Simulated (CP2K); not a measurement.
# GFN1-xTB run of GaSiH4F (SMILES [F][GaH][SiH3])

Aim: the vertical singlet–triplet gap of GaSiH4F at GFN1-xTB, from 2 runs. 

Program for the calculation: CP2K 2026.2.

6 further runs of the same task are left out: 2 that didn't finish, 4 set aside as unsound or not needed.

### 1 The structure to begin with

GaSiH4F: 7 atoms, total charge 0, spin state singlet. As SMILES, `[F][GaH][SiH3]`. The coordinates come from a PBE0-D4/def2-TZVP relaxation.

Bond lengths: F1–Ga2 1.766 Å, Ga2–Si3 2.406 Å, Ga2–H4 1.565 Å, Si3–H5 1.487 Å, Si3–H6 1.487 Å, Si3–H7 1.487 Å. Angles: F1–Ga2–Si3 112.7°, F1–Ga2–H4 112.3°, Si3–Ga2–H4 135.0°, Ga2–Si3–H5 109.4°, Ga2–Si3–H6 111.2°, Ga2–Si3–H7 109.6°, H5–Si3–H6 108.8°, H5–Si3–H7 108.9°, H6–Si3–H7 108.9°.

### 2 A single-point energy at GFN1-xTB

Contents of run.inp:

```
&GLOBAL
  PROJECT run
  RUN_TYPE ENERGY
  PRINT_LEVEL MEDIUM
&END
&FORCE_EVAL
  METHOD Quickstep
  &DFT
    &QS
      METHOD XTB
      EPS_DEFAULT 1.0E-10
      &XTB
        GFN_TYPE 1
        CHECK_ATOMIC_CHARGES F
      &END
    &END
    &POISSON
      PERIODIC NONE
      POISSON_SOLVER ANALYTIC
    &END
    &SCF
      SCF_GUESS ATOMIC
      EPS_SCF 1.0E-07
      MAX_SCF 80
      &DIAGONALIZATION
        ALGORITHM STANDARD
      &END
      &MIXING
        METHOD BROYDEN_MIXING
        ALPHA 0.4
        NBUFFER 8
      &END
    &END
    &PRINT
      &MOMENTS
        PERIODIC F
        REFERENCE COM
        MAX_MOMENT 1
      &END
      &MO ON
        ENERGIES T
        OCCUPATION_NUMBERS T
        NDIGITS 6
        &EACH
          QS_SCF 0
        &END
        ADD_LAST NUMERIC
      &END
      &HIRSHFELD OFF
      &END
    &END
  &END
  &SUBSYS
    &CELL
      ABC 12.4 14.1 14.4
      PERIODIC NONE
    &END
    &COORD
      UNIT bohr
      F      0.4376606    -4.0668796     2.5363904
      Ga     0.0360938    -0.7558904     2.4175266
      Si    -0.0561249     0.8518885    -1.8345461
      H     -0.1831145     0.4448415     5.1111422
      H     -2.2603014    -0.2375386    -3.1966607
      H     -0.2728765     3.6535965    -1.8576008
      H      2.2986629     0.1097931    -3.1762517
    &END
    &TOPOLOGY
      &CENTER_COORDINATES
      &END
    &END
  &END
&END
```

On the command line:

```sh
$ OMP_NUM_THREADS=1 cp2k.psmp run.inp > run.out
```

The log of the run:

```text
CP2K| version string:                                       CP2K version 2026.2
[...]
 GLOBAL| Method name                                                        CP2K
[...]
 GLOBAL| Run type                                                         ENERGY
[...]
                             - Atoms:                                          7
[...]
                             - Spherical basis functions:                     30
[...]
 Number of electrons:                                                         18
[...]
     1 NoMix/Diag. 0.40E+00    0.0     0.74637096       -10.4339477629 -1.04E+01
[...]
    34 Broy./Diag. 0.40E+00    0.0     0.00000003       -10.5097581992  3.02E-07
  *** SCF run converged in    34 steps ***
[...]
 TB_DIPOLE| Moment [Debye]         -0.32670585       2.96764780      -1.20495805
 TB_DIPOLE| Derivative [a.u.]       0.00000000       0.00000000       0.00000000
[...]
 ENERGY| Total FORCE_EVAL ( QS ) energy [hartree]            -10.509758199170040
[...]
```

Wall time 1.9 s (1 thread of Intel Xeon at 2.50GHz (Skylake/Cascade Lake), shared host); peak memory 0.19 GiB.

### 3 The triplet, same level

Contents of gas.inp:

```
&GLOBAL
  PROJECT gas
  RUN_TYPE ENERGY
  PRINT_LEVEL MEDIUM
&END GLOBAL
&FORCE_EVAL
  METHOD QUICKSTEP
  &DFT
    CHARGE 0
    MULTIPLICITY 3
    SPIN_POLARIZED T
    &QS
      METHOD XTB
      EPS_DEFAULT 1.0E-10
      &XTB
        GFN_TYPE 1
        CHECK_ATOMIC_CHARGES F
      &END XTB
    &END QS
    &POISSON
      PERIODIC NONE
      POISSON_SOLVER ANALYTIC
    &END POISSON
    &SCF
      SCF_GUESS ATOMIC
      EPS_SCF 1.0E-07
      MAX_SCF 80
      &DIAGONALIZATION
        ALGORITHM STANDARD
      &END DIAGONALIZATION
      &MIXING
        METHOD BROYDEN_MIXING
        ALPHA 0.4
        NBUFFER 8
      &END MIXING
    &END SCF
    &PRINT
      &MOMENTS
        PERIODIC F
        REFERENCE COM
        MAX_MOMENT 1
      &END MOMENTS
      &MO ON
        ENERGIES T
        OCCUPATION_NUMBERS T
        NDIGITS 6
        &EACH
          QS_SCF 0
        &END EACH
        ADD_LAST NUMERIC
      &END MO
      &HIRSHFELD OFF
      &END HIRSHFELD
    &END PRINT
  &END DFT
  &SUBSYS
    &CELL
      ABC [angstrom] 12.4 14.1 14.4
      PERIODIC NONE
    &END CELL
    &COORD
      UNIT bohr
      F      0.4376606    -4.0668796     2.5363904
      Ga     0.0360938    -0.7558904     2.4175266
      Si    -0.0561249     0.8518885    -1.8345461
      H     -0.1831145     0.4448415     5.1111422
      H     -2.2603014    -0.2375386    -3.1966607
      H     -0.2728765     3.6535965    -1.8576008
      H      2.2986629     0.1097931    -3.1762517
    &END COORD
    &TOPOLOGY
      &CENTER_COORDINATES
      &END CENTER_COORDINATES
    &END TOPOLOGY
  &END SUBSYS
&END FORCE_EVAL
```

On the command line:

```sh
$ OMP_NUM_THREADS=1 cp2k.psmp -i gas.inp -o gas.out
```

The log of the run:

```text
CP2K| version string:                                       CP2K version 2026.2
[...]
 GLOBAL| Method name                                                        CP2K
[...]
 GLOBAL| Run type                                                         ENERGY
[...]
                             - Atoms:                                          7
[...]
                             - Spherical basis functions:                     30
[...]
 Number of electrons:                                                         10
[...]
     1 NoMix/Diag. 0.40E+00    0.0     0.88932069       -10.2937595059 -1.03E+01
[...]
    73 Broy./Diag. 0.40E+00    0.0     0.00000008       -10.3525952114 -1.03E-07
  *** SCF run converged in    73 steps ***
[...]
 TB_DIPOLE| Moment [Debye]         -0.34300300       2.99913984      -0.42937242
 TB_DIPOLE| Derivative [a.u.]       0.00000000       0.00000000       0.00000000
[...]
 ENERGY| Total FORCE_EVAL ( QS ) energy [hartree]            -10.352595211403509
[...]
```

It took 2.3 s on 1 thread of Intel Xeon at 2.50GHz (Skylake/Cascade Lake), shared host; peak memory 0.19 GiB.

### 4 What came out

Level: GFN1-xTB.

| quantity | value |
| --- | --- |
| singlet: total energy | -10.50976 Eh |
| singlet: dipole moment (from atomic charges alone) | 3.22 D |
| singlet: HOMO energy | -11.25 eV |
| singlet: dispersion energy | -4.10 kJ/mol |
| triplet: total energy | -10.35260 Eh |
| triplet: dipole moment (from atomic charges alone) | 3.05 D |
| triplet: HOMO energy (highest over α and β) | -6.59 eV |
| triplet: dispersion energy | -4.10 kJ/mol |
| vertical energy of the triplet above the singlet | 4.277 eV |

What this shows: The method runs without spin polarisation, so open shells lack the exchange term that lowers high spin: such gaps come out too high and can have the wrong sign. At this shape the triplet lies 4.28 eV (99 kcal/mol) above the singlet. The dipole (singlet) comes from point charges on the atoms alone, without atomic dipoles, so it is partial. The dipole (triplet) comes from point charges on the atoms alone, without atomic dipoles, so it is partial.
